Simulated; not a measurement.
# LiSb2: from a guess to a relaxed structure, part 3 of 4

Where does this trial cell of LiSb2 go when cell and atoms are let free?

DFT PBE, scalar-relativistic, plane waves, PAW. Earlier steps stand in the parts before.

### 4 Final relaxation

The end of the coarse run is made exact in the group found at a tolerance of 0.06 Å and reduced to its primitive cell.

File input.yaml:

```yaml
crystal:
  lattice:
    - [-3.4754521575, 3.4754521575, 2.833124825]
    - [3.4754521575, -3.4754521575, 2.833124825]
    - [3.4754521575, 3.4754521575, -2.833124825]
  atoms:
    - { symbol: Li, position: [0.75, 0.75, 0.0] }
    - { symbol: Li, position: [0.25, 0.25, 0.0] }
    - { symbol: Sb, position: [0.1677996502, 0.6677996502, 0.8355993004] }
    - { symbol: Sb, position: [0.6677996502, 0.8322003498, 0.5] }
    - { symbol: Sb, position: [0.8322003498, 0.3322003498, 0.1644006996] }
    - { symbol: Sb, position: [0.3322003498, 0.1677996502, 0.5] }
basis:
  ecutwfc: 420
kpoints:
  mp_grid: { grid: [8, 8, 8] }
hamiltonian:
  xc: pbe
scf:
  occupations: { method: gaussian, width: 0.1 }
output:
  forces: true
  stress: true
  eigenvalues: true
  write_density: true
  write_potential: true
  elf: true
  volumetric_format: npy
relax:
  adjacent_minimum: "off"
  f_tol: 0.01
  max_steps: 80
  cell: { stress_tol: 0.05 }
```

On the command line:

```console
> dft run input.yaml --threads 1 --pin off --max-ram 2560MiB --backend cpu --events-out ev --progress --plain --runs-dir out
```

The log of the run:

```text
Warning: RAYON_NUM_THREADS=1 ignored (pool sized by the plan → 1); use --threads N
Engine: dft, aarch64-unknown-linux-gnu
Pseudopotentials: kind: paw
Pseudopotential: Li, paw, valence charge 3, recommended cutoff 420 eV (normal), Li.paw
Pseudopotential: Sb, paw, valence charge 15, recommended cutoff 420 eV (normal), Sb.paw
Functional definition: PBE
  parameter kappa = 0.804
  parameter beta = 0.06672455060314922
  exchange = pbe_x(kappa = kappa, mu = beta*pi^2/3)
  correlation = pbe_c(beta = beta)
Crystal: 6 atoms, lattice volume = 136.883 Å³
Basis set: ecut = 420 eV, 2693 PW (Γ), exchange–correlation on 80×80×80 points (8 copies of the dense FFT grid, shifted against one another)
Bands: 40, of which v1, the nominal top of the filled ones, is band 33 counted from 1 (32 counted from 0)
Symmetry: 16 space group operations
Space group: I4/mcm (ITA 140), of the structure as read, at distance tolerance 5.2e-5 Å
k-points: 59 of 512
Non-local potential: Li, projectors of the file, l = 0: 3, l = 1: 2, l = 2: 1
Non-local potential: Sb, projectors of the file, l = 0: 2, l = 1: 2, l = 2: 2, l = 3: 2
PAW form: soft (Blöchl's): semilocal exchange-correlation on the pseudo side does not see the compensation charge
PAW one-centre angular grid: Li, 110 points (default); XC on 64 Gauss nodes
PAW one-centre angular grid: Sb, 590 points (default); XC on 64 Gauss nodes
Initial density: superposition of atomic densities (neutral atoms: chi_scale 0, normalization atom), corrected by the library's trained network
Initial wavefunctions: pseudopotential atomic-orbital guess
Functional: x = pbe(κ = 0.804, μ = 0.2195149727645171), c = pbe(β = 0.06672455060314922)
SCF iter   1: F=—  HF=-26348.067522 eV  |F-HF|=—  |Δ(HF+E_count)|=         —  Δρ=1.56e-3  dr2=4.43e-3  ethr=1.77e-3  ⟨swp⟩=8.8  Hψ=10398  notcnv=0
preconditioner: auto → Kerker (q_TF=auto, 2.416 Å⁻¹)  [metal: Δε(μ)=0.026 eV  Ē_g=7.331 eV  σ=0.100 eV  W_gap=0.14  n_scr=34 (ndim 8)  ℏωp=14.9 eV  f_vac=0.000  D(μ)=2.13/eV (n_scr^D=12)]
SCF iter   2: F=—  HF=-26348.065114 eV  |F-HF|=—  |Δ(HF+E_count)|=   2.41e-3  Δρ=1.11e-3  dr2=1.94e-3  ethr=6.71e-6  ⟨swp⟩=2.0  Hψ=4648  notcnv=0
SCF iter   3: F=—  HF=-26348.064951 eV  |F-HF|=—  |Δ(HF+E_count)|=   1.63e-4  Δρ=4.22e-4  dr2=3.94e-4  ethr=2.93e-6  ⟨swp⟩=2.9  Hψ=4287  notcnv=0
SCF iter   4: F=—  HF=-26348.064894 eV  |F-HF|=—  |Δ(HF+E_count)|=   5.71e-5  Δρ=2.42e-4  dr2=5.33e-5  ethr=5.97e-7  ⟨swp⟩=2.0  Hψ=2902  notcnv=0
SCF iter   5: F=—  HF=-26348.064873 eV  |F-HF|=—  |Δ(HF+E_count)|=   2.05e-5  Δρ=4.02e-5  dr2=3.71e-6  ethr=8.08e-8  ⟨swp⟩=2.0  Hψ=4084  notcnv=0
SCF iter   6: F=—  HF=-26348.064872 eV  |F-HF|=—  |Δ(HF+E_count)|=   8.41e-7  Δρ=1.55e-5  dr2=2.79e-7  ethr=5.62e-9  ⟨swp⟩=2.0  Hψ=4076  notcnv=0
SCF iter   7: F=-26348.064872 eV  HF=-26348.064872 eV  |F-HF|=1.57e-8  |Δ(HF+E_count)|=   1.07e-7  Δρ=3.23e-6  dr2=2.47e-8  ethr=1.52e-10  ⟨swp⟩=13.5  Hψ=16539  notcnv=0
SCF 1 converged in 7 iterations: F = -26348.064872 eV  dr2 = 2.47e-8
relax step   1: F+E_penalty+E_count = -26348.06487230 eV  Δ(F+E_penalty+E_count) = +0.000e0 eV  max|allowed force component| = 1.163e-1 eV/Å  Δτ_max = 0.0000 Å  P = -0.093 GPa  Ω = 136.883 Å³  (7 SCF iters, dr2 threshold 1.00e-7 eV, accepted)
Crystal: 6 atoms, lattice volume = 135.770 Å³
Basis set: ecut = 420 eV, 2661 PW (Γ), exchange–correlation on 80×80×80 points (8 copies of the dense FFT grid, shifted against one another)
Initial density: handed on by an earlier stage of this run
Initial wavefunctions: those handed on with the density
iter 1 solved again at ethr=9.57e-6 eV; its pass at ethr=3.10e-3 eV (dr2=6.31e-3 eV) is discarded
SCF iter   1: F=—  HF=-26348.110276 eV  |F-HF|=—  |Δ(HF+E_count)|=         —  Δρ=3.75e-3  dr2=6.08e-3  ethr=9.57e-6  ⟨swp⟩=2.0  Hψ=12445  notcnv=0
preconditioner: auto → Kerker (q_TF=auto, 2.419 Å⁻¹)  [metal: Δε(μ)=0.025 eV  Ē_g=7.375 eV  σ=0.100 eV  W_gap=0.14  n_scr=34 (ndim 8)  ℏωp=14.9 eV  f_vac=0.000  D(μ)=2.03/eV (n_scr^D=12)]
SCF iter   2: F=—  HF=-26348.109375 eV  |F-HF|=—  |Δ(HF+E_count)|=   9.01e-4  Δρ=1.95e-3  dr2=1.95e-3  ethr=9.21e-6  ⟨swp⟩=2.0  Hψ=3536  notcnv=0
SCF iter   3: F=—  HF=-26348.109394 eV  |F-HF|=—  |Δ(HF+E_count)|=   1.96e-5  Δρ=2.84e-4  dr2=9.31e-5  ethr=2.96e-6  ⟨swp⟩=2.0  Hψ=4189  notcnv=0
SCF iter   4: F=—  HF=-26348.109411 eV  |F-HF|=—  |Δ(HF+E_count)|=   1.62e-5  Δρ=5.80e-5  dr2=5.31e-6  ethr=1.41e-7  ⟨swp⟩=1.6  Hψ=2666  notcnv=0
SCF iter   5: F=—  HF=-26348.109411 eV  |F-HF|=—  |Δ(HF+E_count)|=   3.54e-7  Δρ=1.49e-5  dr2=7.22e-7  ethr=9.09e-10  ⟨swp⟩=12.2  Hψ=17752  notcnv=0
SCF iter   6: F=-26348.109411 eV  HF=-26348.109411 eV  |F-HF|=3.80e-8  |Δ(HF+E_count)|=   1.47e-7  Δρ=4.38e-6  dr2=5.64e-8  ethr=9.09e-10  ⟨swp⟩=9.7  Hψ=16148  notcnv=0
SCF 2 converged in 6 iterations: F = -26348.109411 eV  dr2 = 5.64e-8
relax step   2: F+E_penalty+E_count = -26348.10941081 eV  Δ(F+E_penalty+E_count) = -4.454e-2 eV  max|allowed force component| = 7.668e-2 eV/Å  Δτ_max = 0.0695 Å  P = +0.238 GPa  Ω = 135.770 Å³  energy of the carried Pulay correction = +1.970e-4 eV  (6 SCF iters, dr2 threshold 6.00e-7 eV, accepted)
Crystal: 6 atoms, lattice volume = 137.712 Å³
Basis set: ecut = 420 eV, 2701 PW (Γ), exchange–correlation on 80×80×80 points (8 copies of the dense FFT grid, shifted against one another)
iter 1 solved again at ethr=8.77e-5 eV; its pass at ethr=3.10e-3 eV (dr2=5.79e-2 eV) is discarded
SCF iter   1: F=—  HF=-26348.117521 eV  |F-HF|=—  |Δ(HF+E_count)|=         —  Δρ=8.13e-3  dr2=5.97e-2  ethr=8.77e-5  ⟨swp⟩=1.1  Hψ=12200  notcnv=0
preconditioner: auto → Kerker (q_TF=auto, 2.414 Å⁻¹)  [metal: Δε(μ)=0.027 eV  Ē_g=7.457 eV  σ=0.100 eV  W_gap=0.15  n_scr=34 (ndim 8)  ℏωp=14.8 eV  f_vac=0.000  D(μ)=3.17/eV (n_scr^D=16)]
SCF iter   2: F=—  HF=-26348.108202 eV  |F-HF|=—  |Δ(HF+E_count)|=   9.32e-3  Δρ=4.30e-3  dr2=2.39e-2  ethr=8.77e-5  ⟨swp⟩=1.0  Hψ=2360  notcnv=0
SCF iter   3: F=—  HF=-26348.104500 eV  |F-HF|=—  |Δ(HF+E_count)|=   3.70e-3  Δρ=6.96e-4  dr2=1.77e-3  ethr=3.62e-5  ⟨swp⟩=2.6  Hψ=3693  notcnv=0
SCF iter   4: F=—  HF=-26348.104114 eV  |F-HF|=—  |Δ(HF+E_count)|=   3.86e-4  Δρ=2.08e-4  dr2=1.53e-4  ethr=2.68e-6  ⟨swp⟩=2.0  Hψ=2853  notcnv=0
SCF iter   5: F=—  HF=-26348.104071 eV  |F-HF|=—  |Δ(HF+E_count)|=   4.31e-5  Δρ=7.55e-5  dr2=1.30e-5  ethr=2.32e-7  ⟨swp⟩=2.0  Hψ=2933  notcnv=0
SCF iter   6: F=—  HF=-26348.104069 eV  |F-HF|=—  |Δ(HF+E_count)|=   2.24e-6  Δρ=2.14e-5  dr2=7.59e-7  ethr=1.97e-8  ⟨swp⟩=3.0  Hψ=4420  notcnv=0
SCF iter   7: F=-26348.104068 eV  HF=-26348.104068 eV  |F-HF|=4.69e-8  |Δ(HF+E_count)|=   1.26e-7  Δρ=6.30e-6  dr2=7.43e-8  ethr=5.57e-10  ⟨swp⟩=11.7  Hψ=17466  notcnv=0
SCF 3 converged in 7 iterations: F = -26348.104068 eV  dr2 = 7.43e-8
relax step   3: F+E_penalty+E_count = -26348.10406836 eV  Δ(F+E_penalty+E_count) = +5.342e-3 eV  max|allowed force component| = 1.652e-1 eV/Å  Δτ_max = 0.1398 Å  P = +1.027 GPa  Ω = 137.712 Å³  energy of the carried Pulay correction = -1.459e-4 eV  (7 SCF iters, dr2 threshold 3.67e-7 eV, rejected (line search))
[... 14 lines left out ...]
relax step   4: F+E_penalty+E_count = -26348.13068486 eV  Δ(F+E_penalty+E_count) = -2.127e-2 eV  max|allowed force component| = 6.186e-2 eV/Å  Δτ_max = 0.0683 Å  P = -0.659 GPa  Ω = 139.394 Å³  energy of the carried Pulay correction = -4.389e-4 eV  (9 SCF iters, accepted)
[... 11 lines left out ...]
relax step   5: F+E_penalty+E_count = -26348.13609088 eV  Δ(F+E_penalty+E_count) = -5.406e-3 eV  max|allowed force component| = 1.441e-1 eV/Å  Δτ_max = 0.0978 Å  P = +0.560 GPa  Ω = 139.770 Å³  energy of the carried Pulay correction = -5.039e-4 eV  (6 SCF iters, dr2 threshold 6.00e-7 eV, accepted)
[... 10 lines left out ...]
relax step   6: F+E_penalty+E_count = -26348.15048208 eV  Δ(F+E_penalty+E_count) = -1.439e-2 eV  max|allowed force component| = 1.787e-2 eV/Å  Δτ_max = 0.0316 Å  P = -0.279 GPa  Ω = 140.321 Å³  energy of the carried Pulay correction = -5.988e-4 eV  (5 SCF iters, dr2 threshold 6.00e-7 eV, accepted)
[... 10 lines left out ...]
relax step   7: F+E_penalty+E_count = -26348.15218418 eV  Δ(F+E_penalty+E_count) = -1.702e-3 eV  max|allowed force component| = 3.635e-3 eV/Å  Δτ_max = 0.0042 Å  P = -0.000 GPa  Ω = 139.354 Å³  energy of the carried Pulay correction = -4.319e-4 eV  (5 SCF iters, dr2 threshold 4.04e-7 eV, accepted)
Initial wavefunctions: pseudopotential atomic-orbital guess (no wavefunctions were taken with the density)
iter 1 solved again at ethr=4.67e-7 eV; its pass at ethr=3.10e-3 eV (dr2=3.08e-4 eV) is discarded
SCF iter   1: F=—  HF=-26348.152587 eV  |F-HF|=—  |Δ(HF+E_count)|=         —  Δρ=4.68e-5  dr2=2.03e-7  ethr=4.67e-7  ⟨swp⟩=3.0  Hψ=15451  notcnv=0
eigensolver tolerance schedule: the retry pair's looser diagonalisation over-reported the residual by 1512.78 of it (diagonalisation noise at 0.30 of the residual, at the tolerance the schedule requests for it); recorded, not acted on — ethr = c·dr2/N_el stays at c = 1.0e-1
preconditioner: auto → Kerker (q_TF=auto, 2.409 Å⁻¹)  [metal: Δε(μ)=0.007 eV  Ē_g=7.372 eV  σ=0.100 eV  W_gap=0.04  n_scr=34 (ndim 8)  ℏωp=14.8 eV  f_vac=0.000  D(μ)=2.68/eV (n_scr^D=16)]
SCF iter   2: F=—  HF=-26348.152586 eV  |F-HF|=—  |Δ(HF+E_count)|=   6.67e-7  Δρ=2.38e-5  dr2=6.84e-8  ethr=3.08e-10  ⟨swp⟩=2.8  Hψ=4474  notcnv=0
SCF iter   3: F=—  HF=-26348.152591 eV  |F-HF|=—  |Δ(HF+E_count)|=   4.69e-6  Δρ=2.07e-6  dr2=5.94e-9  ethr=1.04e-10  ⟨swp⟩=2.0  Hψ=4311  notcnv=0
SCF iter   4: F=—  HF=-26348.152591 eV  |F-HF|=—  |Δ(HF+E_count)|=   4.61e-9  Δρ=8.76e-7  dr2=8.20e-10  ethr=9.01e-12  ⟨swp⟩=2.0  Hψ=2752  notcnv=0
SCF iter   5: F=-26348.152591 eV  HF=-26348.152591 eV  |F-HF|=1.46e-11  |Δ(HF+E_count)|=   3.94e-9  Δρ=9.92e-8  dr2=2.20e-11  ethr=1.00e-12  ⟨swp⟩=5.7  Hψ=12302  notcnv=0
SCF 8 converged in 5 iterations: F = -26348.152591 eV  dr2 = 2.20e-11
relax step   8: F+E_penalty+E_count = -26348.15259054 eV  Δ(F+E_penalty+E_count) = -4.064e-4 eV  max|allowed force component| = 3.599e-3 eV/Å  Δτ_max = 0.0000 Å  P = -0.002 GPa  Ω = 139.354 Å³  stress off target by 1.25e-2 GPa  SCF on the basis re-selected at this cell (its energy is not comparable with the rows above)  (5 SCF iters)
basis re-selected at this cell: Δ(F+E_penalty+E_count) = -4.064e-4 eV, ΔP = -0.002 GPa vs the last step (what re-selecting the basis moved, of the pressure what is left beyond the Pulay correction that the steps carried, after the strain that the cell walked since its last selection, with what the two solves' SCF thresholds leave and, on support functions, any second-order correction that the steps lacked; it is no measure of the basis error at this ecutwfc). This SCF's stress stands 1.25e-2 GPa from its target on what of the cell is left free (relax.cell.stress_tol is 5.00e-2 GPa) and its largest allowed force component is 3.60e-3 eV/Å (relax.f_tol is 1.00e-2 eV/Å): within both
SCF converged after 5 iterations
Free energy (F): -26348.152591 eV
Harris-Foulkes:  -26348.152591 eV  (|F-HF|=1.46e-11)
Internal energy: -26348.139185 eV  (E = F + TS)
E sigma→0 (E₀):  -26348.145888 eV
Entropy (-TS):   -0.013406 eV (-2.234 meV/atom)
Fermi energy:    9.323529 eV
--- Per-component energies (eV) ---
  E_band       = -840.396450
  E_kinetic    = 870.339046
  E_local      = -6602.982610  (includes V_loc(G=0)·N_el)
  E_nonlocal   = 1380.667948
  E_hartree    = 2962.265925
  E_xc         = -575.359657
  E_vxc        = -412.814510  (∫ρ·V_xc dr)
  E_paw        = -18341.694074  (= ΣΔE_a)
  E_vpaw       = -2000.138322  (= ΣTr[D̂ρ^β])
  E_aug_tail   = 0.000024  (compensation charges beyond the density's cutoff)
  E_ewald      = -6041.375786
  E_smearing   = -0.013406  (= −TS)
  E_closure    = 0.000000  (closes the sum)
  Σ components = -26348.152591   (vs F -26348.152591, Δ=0.00e0)
--- Forces (eV/Å), atoms counted from 1 ---
  atom   1  Li     0.00000000     0.00000000     0.00000000
  atom   2  Li     0.00000000     0.00000000     0.00000000
  atom   3  Sb     0.00359945     0.00359945     0.00000000
  atom   4  Sb    -0.00359945     0.00359945     0.00000000
  atom   5  Sb    -0.00359945    -0.00359945    -0.00000000
  atom   6  Sb     0.00359945    -0.00359945    -0.00000000
  max |Σ_I F_I| component: 3.12e-17 eV/Å
--- Stress (GPa, compression-positive) ---
        0.003263      -0.000000       0.000000
       -0.000000       0.003263      -0.000000
        0.000000      -0.000000      -0.012486
  P = ⅓ Tr σ = -0.0020 GPa (-0.020 kbar)
--- Band table (eV; the first three rows and the last of 59) ---
  k-point 0: bands = ["-37.1293", "-37.1129", "-19.8227", "-19.8164", "-19.7969", "-19.7660", "-19.7660", "-19.7514", "-19.7514", "-19.7498", "-19.7445", "-19.7151", "-19.7151", "-19.7141", "-19.7084", "-19.7080", "-19.7080", "-19.6992", "-19.6776", "-19.6640", "-19.6459", "-19.6459", "-2.6966", "0.9326", "1.9629", "1.9629", "5.6089", "5.8716", "6.2378", "6.2378", "6.3919", "6.8138", "6.8138", "7.5628", "9.8159", "12.1040", "12.1040", "12.3285", "13.2524", "13.8952"]
  k-point 1: bands = ["-37.1293", "-37.1129", "-19.8235", "-19.8175", "-19.8010", "-19.7661", "-19.7650", "-19.7510", "-19.7508", "-19.7475", "-19.7438", "-19.7163", "-19.7143", "-19.7132", "-19.7084", "-19.7081", "-19.7071", "-19.6986", "-19.6774", "-19.6652", "-19.6461", "-19.6454", "-2.6262", "0.8370", "1.7020", "1.9667", "5.6888", "5.8573", "5.8985", "6.1603", "6.8057", "6.8244", "7.4812", "7.8384", "9.3391", "11.5852", "12.4440", "12.6215", "13.7279", "13.8477"]
  k-point 2: bands = ["-37.1293", "-37.1129", "-19.8264", "-19.8189", "-19.8090", "-19.7664", "-19.7637", "-19.7500", "-19.7493", "-19.7430", "-19.7420", "-19.7192", "-19.7132", "-19.7119", "-19.7091", "-19.7083", "-19.7024", "-19.6973", "-19.6770", "-19.6675", "-19.6467", "-19.6448", "-2.4286", "0.5041", "1.2725", "1.9745", "5.4222", "5.6362", "6.1219", "6.4422", "6.7865", "7.8056", "8.0226", "8.4726", "9.0067", "11.0622", "12.7716", "13.1563", "13.2404", "13.3281"]
  k-point 58: bands = ["-37.1293", "-37.1129", "-19.8311", "-19.8306", "-19.8268", "-19.7879", "-19.7444", "-19.7444", "-19.7426", "-19.7426", "-19.7315", "-19.7134", "-19.7134", "-19.7119", "-19.7119", "-19.6995", "-19.6935", "-19.6915", "-19.6774", "-19.6730", "-19.6489", "-19.6489", "-1.0512", "-0.0696", "-0.0696", "0.6252", "4.2767", "4.9537", "7.5224", "8.3971", "8.3971", "8.6415", "9.3432", "10.0187", "10.0187", "11.6417", "11.6417", "11.8877", "13.6859", "13.9228"]
--- Relaxed structure (7 steps of the walk, 6 accepted, 1 SCFs on fresh bases) ---
  F+E_penalty+E_count = -26348.15259054 eV   max|allowed force component| = 3.599e-3 eV/Å   (the final SCF, on the basis selected at the relaxed cell)
  cell:  # Å, volume = 139.3538 Å³
    - [-3.52976112336998, 3.52976112336998, 2.796199766350369]
    - [3.52976112336998, -3.52976112336998, 2.796199766350369]
    - [3.52976112336998, 3.52976112336998, -2.796199766350369]
  atoms:
    - { symbol: Li, position: [0.7499999999999999, 0.7499999999999999, -4.81482486096809e-34] }
    - { symbol: Li, position: [0.24999999999999997, 0.24999999999999997, -5.055566104016494e-34] }
    - { symbol: Sb, position: [0.14747847907906544, 0.6474784790790652, 0.7949569581581304] }
    - { symbol: Sb, position: [0.6474784790790652, 0.8525215209209345, 0.5] }
    - { symbol: Sb, position: [0.8525215209209347, 0.35252152092093464, 0.20504304184186928] }
    - { symbol: Sb, position: [0.35252152092093464, 0.14747847907906536, 0.5] }
```

Wall time 3.3 min (1 thread of Arm Neoverse V1, shared host); peak memory 0.54 GiB.

Step by step:

```
step  energy from step 1 (eV/cell)  largest force component (eV/Å)  pressure (GPa)  volume (Å³)
   1                        0.0000                          0.1163           -0.09       136.88
   2                       -0.0445                          0.0767            0.24       135.77
   3                       -0.0392                          0.1652            1.03       137.71
   4                       -0.0658                          0.0619           -0.66       139.39
   5                       -0.0712                          0.1441            0.56       139.77
   6                       -0.0856                          0.0179           -0.28       140.32
   7                       -0.0873                          0.0036            0.00       139.35
   8                       -0.0877                          0.0036            0.00       139.35
```

Step 1 is the start. Step 8 repeats the geometry before it on a plane-wave basis chosen anew for that cell, so its energy need not be comparable with the rows above. Step 3 was tried and not accepted.

Lengths and angles in the start's conventional setting:

|  | before | after | change |
| --- | --- | --- | --- |
| a (Å) | 6.951 | 7.060 | +1.6 % |
| b (Å) | 6.951 | 7.060 | +1.6 % |
| c (Å) | 5.666 | 5.592 | -1.3 % |
| volume (Å³/atom) | 22.81 | 23.23 | +1.8 % |
| shortest distance (Å) | 2.833 | 2.796 | -1.3 % |
| space group (0.01 Å) | I4/mcm | I4/mcm | same |

The run keeps the 16 symmetry operations of the start, so it could not have lowered the symmetry.

Axes a, b and c in the maps are those of this run's conventional cell (a, b, c = 7.060, 7.060, 5.592 Å).

Density in a lattice plane of the grid's cell (edges 7.06 and 7.06 Å, at 0.000 of the third edge), which holds Sb.

Values in e/Å³, 12 rows by 12 columns:
```
 0.07  0.08  0.21  0.90  6.41  2.53  0.40  0.16  0.11  0.09  0.09  0.08
 0.12  0.09  0.23  1.52 18.47  6.38  0.45  0.11  0.07  0.13  0.23  0.21
 0.26  0.09  0.13  0.48  1.53  0.90  0.26  0.09  0.13  0.48  1.52  0.90
 0.45  0.11  0.07  0.13  0.23  0.21  0.12  0.09  0.23  1.52 18.45  6.35
 0.40  0.16  0.11  0.09  0.09  0.08  0.07  0.08  0.21  0.90  6.37  2.53
 0.32  0.40  0.45  0.26  0.12  0.07  0.05  0.07  0.12  0.26  0.45  0.40
 0.40  2.53  6.37  0.90  0.21  0.08  0.07  0.08  0.09  0.09  0.11  0.16
 0.45  6.35 18.45  1.52  0.23  0.09  0.12  0.21  0.23  0.13  0.07  0.11
 0.26  0.90  1.52  0.48  0.13  0.09  0.26  0.90  1.53  0.48  0.13  0.09
 0.12  0.21  0.23  0.13  0.07  0.11  0.45  6.38 18.47  1.52  0.23  0.09
 0.07  0.08  0.09  0.09  0.11  0.16  0.40  2.53  6.41  0.90  0.21  0.08
 0.05  0.07  0.12  0.26  0.45  0.40  0.32  0.40  0.45  0.26  0.12  0.07
```
Columns run along the first of these edges and rows up along the second, over one cell in 12 and 12 even steps from the bottom left corner. Atoms in the plane (fractional): Sb at (0.65, 0.15), Sb at (0.85, 0.65), Sb at (0.35, 0.85), Sb at (0.15, 0.35).

ELF in the same plane.

Ten even steps from ' ' (0.00) to '@' (0.68):
```
----++##@@%%**==----==++##%%##******++======----
====++%%@@##==..    ..==++**++--::::::--==++****
##====**%%**==        --++**==......--++##%%@@@@
%%++--==##**++..    ..==****--..::==******##%%@@
%%**::::==****++====++**%%**::::==**++++====++**
****--..::==******##%%@@%%++--==##**++..    ..==
++**==......--++##%%@@@@##====**%%**==        --
++**++--::::::--==++****====++%%@@##==..    ..==
##%%##******++======--------++##@@%%**==----==++
@@##**++++**%%%%##++==::::::==++##%%%%**++++**##
##++==----==**%%@@##++--------======++******##%%
++==..    ..==##@@%%++====****++==--::::::--++**
++--        ==**%%**====##@@@@%%##++--......==**
**==..    ..++**##==--++%%@@%%##******==::..--**
%%**++====++++**==::::**%%**++====++****==::::**
%%@@%%##******==::..--****==..    ..++**##==--++
##@@@@%%##++--......==**++--        ==**%%**====
==****++==--::::::--++**++==..    ..==##@@%%++==
------======++******##%%##++==----==**%%@@##++--
::::==++##%%%%**++++**##@@##**++++**%%%%##++==::
```
Columns run along the first of these edges and rows up along the second, over one cell in 24 and 20 even steps from the bottom left corner. Atoms in the plane (fractional): Sb at (0.65, 0.15), Sb at (0.85, 0.65), Sb at (0.35, 0.85), Sb at (0.15, 0.35).

Both are smooth fields of the valence electrons: close to the nuclei they are not physical.

The highest ELF values outside the cores: 0.69 beside Sb, off the lines to its neighbours, 1.5 Å from Sb; 0.62 on the Sb–Sb line, 1.5 Å from Sb.

(Continued in part 4 of 4.)
